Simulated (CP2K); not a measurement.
# C2H2ClSi (SMILES C#C[SiH]Cl): MNDO

What is the vertical ionisation energy of C2H2ClSi at MNDO? 

The results are computed with CP2K 2026.2.

1 further run of the same task is left out (it didn't finish).

### 1 The structure to begin with

C2H2ClSi: 6 atoms, total charge 0, spin state doublet. As SMILES, `C#C[SiH]Cl`. The shape is that of a PBE0-D4/def2-TZVP optimisation.

Bond lengths: C1–C2 1.209 Å, C2–Si3 1.803 Å, Si3–Cl4 2.050 Å, C1–H5 1.066 Å, Si3–H6 1.483 Å. Angles: C1–C2–Si3 173.7°, C2–Si3–Cl4 110.6°, C2–C1–H5 179.1°, C2–Si3–H6 111.0°, Cl4–Si3–H6 109.1°.

### 2 The energy at MNDO

gas.inp reads:

```
&FORCE_EVAL
  METHOD QUICKSTEP
  &DFT
    CHARGE 0
    MULTIPLICITY 2
    UKS T
    ! Quickstep
    &QS
      METHOD MNDO
      EPS_DEFAULT 1.0E-10
      &SE
        &COULOMB
          CUTOFF [angstrom] 50
          RC_RANGE [angstrom] 0
        &END COULOMB
        &EXCHANGE
          CUTOFF [angstrom] 50
          RC_RANGE [angstrom] 0
        &END EXCHANGE
      &END SE
    &END QS
    &POISSON
      PERIODIC NONE
      POISSON_SOLVER ANALYTIC
    &END POISSON
    &SCF
      SCF_GUESS ATOMIC
      EPS_SCF 1.0E-07
      MAX_SCF 150
      ADDED_MOS 4
      &DIAGONALIZATION
        ALGORITHM STANDARD
      &END DIAGONALIZATION
      &MIXING
        METHOD DIRECT_P_MIXING
        ALPHA 0.4
      &END MIXING
    &END SCF
    ! extra output
    &PRINT
      &MOMENTS
        PERIODIC F
        REFERENCE COM
        MAX_MOMENT 1
      &END MOMENTS
      &MO ON
        ENERGIES T
        OCCUPATION_NUMBERS T
        NDIGITS 6
        &EACH
          QS_SCF 0
        &END EACH
        ADD_LAST NUMERIC
      &END MO
      &HIRSHFELD OFF
      &END HIRSHFELD
    &END PRINT
  &END DFT
  &SUBSYS
    ! box in angstrom
    &CELL
      ABC [angstrom] 18.8 18.7 20.6
      PERIODIC NONE
    &END CELL
    &COORD
      UNIT bohr
      C      1.3507762     1.2154718    -2.8202273
      C      0.6402392     0.3282454    -0.8379046
      Si    -0.1060136    -1.1950628     2.1176271
      Cl    -3.4275852    -3.1683148     1.8347351
      H      1.9517091     2.0161488    -4.5689798
      H     -0.3297572     0.6825691     4.1870662
    &END COORD
    &TOPOLOGY
      &CENTER_COORDINATES
      &END CENTER_COORDINATES
    &END TOPOLOGY
  &END SUBSYS
&END FORCE_EVAL
&GLOBAL
  PROJECT gas
  RUN_TYPE ENERGY
  PRINT_LEVEL MEDIUM
&END GLOBAL
```

On the command line:

```console
OMP_NUM_THREADS=1 cp2k.psmp -i gas.inp -o gas.out
```

Output:

```text
CP2K| version string:                                       CP2K version 2026.2
 CP2K| Input file name                                                   gas.inp

 GLOBAL| Basis set file name                                           BASIS_SET
 GLOBAL| Potential file name                                           POTENTIAL
 GLOBAL| Coordinate file name                                      __STD_INPUT__
 GLOBAL| Method name                                                        CP2K
 GLOBAL| Project name                                                        gas
 GLOBAL| Run type                                                         ENERGY
 GLOBAL| FFT library                                                       FFTW3
 GLOBAL| Diagonalization library                                       ScaLAPACK
 GLOBAL| Global print level                                               MEDIUM
 GLOBAL| Total number of message passing processes                             1
 GLOBAL| Number of threads for this process                                    1
 GLOBAL| CPU model name                                                  UNKNOWN

 CELL| Volume [angstrom^3]:                                          7242.136000
 CELL| Vector a [angstrom]:      18.800     0.000     0.000   |a| =    18.800000
 CELL| Vector b [angstrom]:       0.000    18.700     0.000   |b| =    18.700000
 CELL| Vector c [angstrom]:       0.000     0.000    20.600   |c| =    20.600000
 CELL| Angle (b,c), alpha [degree]:                                    90.000000
 CELL| Angle (a,c), beta  [degree]:                                    90.000000
 CELL| Angle (a,b), gamma [degree]:                                    90.000000
 CELL| Numerically orthorhombic:                                             YES
 CELL| Periodicity                                                          NONE

 GENERATE|  Preliminary Number of Bonds generated:                             0
 GENERATE|  Achieved consistency in connectivity generation.

                                   2008 - 2015

 SEMIEMPIRICAL|                             Coulomb Integral cutoff/taper values
 SEMIEMPIRICAL| Cutoff [a.u.]                                             94.486
 SEMIEMPIRICAL| Taper  [a.u.]                                             94.486
 SEMIEMPIRICAL| Range  [a.u.]                                              0.000

 SEMIEMPIRICAL|                            Exchange Integral cutoff/taper values
 SEMIEMPIRICAL| Cutoff [a.u.]                                             94.486
 SEMIEMPIRICAL| Taper  [a.u.]                                             94.486
 SEMIEMPIRICAL| Range  [a.u.]                                              0.000

 ATOMIC KIND INFORMATION

  1. Atomic kind: C                                     Number of atoms:       2

     Orbital Basis Set                                             Carbon_STO-6G

       Number of orbital shell sets:                                           2
       Number of orbital shells:                                               2
       Number of primitive Cartesian functions:                               12
       Number of Cartesian basis functions:                                    4
       Number of spherical basis functions:                                    4
       Norm type:                                                              2

     AE Potential information for                                         Carbon
       Gaussian exponent of the core charge distribution:               3.373250
       Electronic configuration (s p d ...):                       2   2   0   0

  2. Atomic kind: Si                                    Number of atoms:       1

     Orbital Basis Set                                            Silicon_STO-6G

       Number of orbital shell sets:                                           2
       Number of orbital shells:                                               2
       Number of primitive Cartesian functions:                               12
       Number of Cartesian basis functions:                                    4
       Number of spherical basis functions:                                    4
       Norm type:                                                              2

     AE Potential information for                                        Silicon
       Gaussian exponent of the core charge distribution:               1.623245
       Electronic configuration (s p d ...):                       2   2   0   0

  3. Atomic kind: Cl                                    Number of atoms:       1

     Orbital Basis Set                                           Chlorine_STO-6G

       Number of orbital shell sets:                                           2
       Number of orbital shells:                                               2
       Number of primitive Cartesian functions:                               12
       Number of Cartesian basis functions:                                    4
       Number of spherical basis functions:                                    4
       Norm type:                                                              2

     AE Potential information for                                       Chlorine
       Gaussian exponent of the core charge distribution:               2.040608
       Electronic configuration (s p d ...):                       2   5   0   0

  4. Atomic kind: H                                     Number of atoms:       2

     Orbital Basis Set                                           Hydrogen_STO-6G

[... 86 lines left out ...]
  Step     Update method      Time    Convergence         Total energy    Change
[... 59 lines left out ...]
  *** SCF run converged in    57 steps ***

  Core-core repulsion energy [eV]:                            908.05915275088432
  Core Hamiltonian energy [eV]:                             -1174.34060417088608
  Two-electron integral energy [eV]:                         -917.06601086684361
  Electronic energy [eV]:                                   -1632.87360960430783

  Total energy [eV]:                                         -724.81445685342351

  Atomic reference energy [eV]:                               726.06790830122873
  Heat of formation [kcal/mol]:                                28.90527935723629

 MO| ALPHA EIGENVALUES AND OCCUPATION NUMBERS
 MO|
 MO|  Index      Eigenvalue [a.u.]        Eigenvalue [eV]             Occupation
 MO|      1              -1.302275             -35.436708               1.000000
 MO|      2              -0.910443             -24.774422               1.000000
 MO|      3              -0.794055             -21.607334               1.000000
[... 11 lines of this table left out ...]
 MO|     15               0.072074               1.961225               0.000000
 MO| Sum:                                                              11.000000
 MO| E(Fermi):           -0.309916 a.u.         -8.433244 eV
 MO| Band gap:            0.320762 a.u.          8.728389 eV

 MO| BETA EIGENVALUES AND OCCUPATION NUMBERS
 MO|
 MO|  Index      Eigenvalue [a.u.]        Eigenvalue [eV]             Occupation
 MO|      1              -1.299457             -35.360037               1.000000
 MO|      2              -0.902228             -24.550862               1.000000
 MO|      3              -0.783789             -21.327977               1.000000
[... 10 lines of this table left out ...]
 MO|     14               0.068766               1.871215               0.000000
 MO| Sum:                                                              10.000000
 MO| E(Fermi):           -0.411910 a.u.        -11.208630 eV
 MO| Band gap:            0.394634 a.u.         10.738548 eV

 POPULATION ANALYSIS

 # Atom  Element  Kind  Atomic population (alpha,beta)   Net charge  Spin moment
      1     C        1           2.073203     1.994838    -0.068042     0.078365
      2     C        1           2.221572     2.269961    -0.491533    -0.048389
      3     Si       2           1.848479     0.991409     1.160112     0.857070
      4     Cl       3           3.761685     3.714703    -0.476388     0.046981
      5     H        4           0.421665     0.425153     0.153181    -0.003488
      6     H        4           0.673395     0.603935    -0.277330     0.069461
 # Total charge and spin        11.000000    10.000000     0.000000

 SE_DIPOLE| Dipole type                                             non-periodic
 SE_DIPOLE| Moment [a.u.]          -1.23573323      -0.51251071       0.16135204
 SE_DIPOLE| Moment [Debye]         -3.14092027      -1.30267216       0.41011595
 SE_DIPOLE| Derivative [a.u.]       0.00000000       0.00000000       0.00000000

 ENERGY| Total FORCE_EVAL ( QS ) energy [hartree]            -26.636442331424725

 MEMORY| Estimated peak process memory [MiB]                                 138

 -------------------------------------------------------------------------------
 ----                             MULTIGRID INFO                            ----
 -------------------------------------------------------------------------------
 total grid count     :          1806              cutoff [a.u.]            1.00

 -------------------------------------------------------------------------------
 -                                                                             -
 -                                T I M I N G                                  -
 -                                                                             -
 -------------------------------------------------------------------------------
 SUBROUTINE                       CALLS  ASD         SELF TIME        TOTAL TIME
                                MAXIMUM       AVERAGE  MAXIMUM  AVERAGE  MAXIMUM
 CP2K                                 1  1.0    0.004    0.004    0.207    0.207
 qs_energies                          1  2.0    0.000    0.000    0.196    0.196
 scf_env_do_scf                       1  3.0    0.000    0.000    0.194    0.194
 scf_env_do_scf_inner_loop           57  4.0    0.007    0.007    0.194    0.194
 qs_scf_new_mos                      57  5.0    0.001    0.001    0.143    0.143
 calculate_dm_sparse                114  6.0    0.001    0.001    0.097    0.097
 cp_dbcsr_plus_fm_fm_t              114  7.0    0.001    0.001    0.096    0.096
 dbcsr_multiply_generic             114  8.0    0.004    0.004    0.074    0.074
 make_m2s                           228  9.0    0.003    0.003    0.039    0.039
 qs_ks_update_qs_env                 57  5.0    0.000    0.000    0.036    0.036
 rebuild_ks_matrix                   57  6.0    0.000    0.000    0.034    0.034
 build_se_fock_matrix                57  7.0    0.001    0.001    0.034    0.034
 build_fock_matrix_coulomb           57  8.0    0.005    0.005    0.027    0.027
 dbcsr_finalize                    1957 10.3    0.006    0.006    0.023    0.023
 dbcsr_complete_redistribute        342  8.3    0.009    0.009    0.019    0.019
 -------------------------------------------------------------------------------

 -------------------------------------------------------------------------------
```

Wall time 0.62 s (1 thread of Arm Neoverse N1, shared host); peak memory 0.13 GiB.

(Continued in part 2 of 2.)
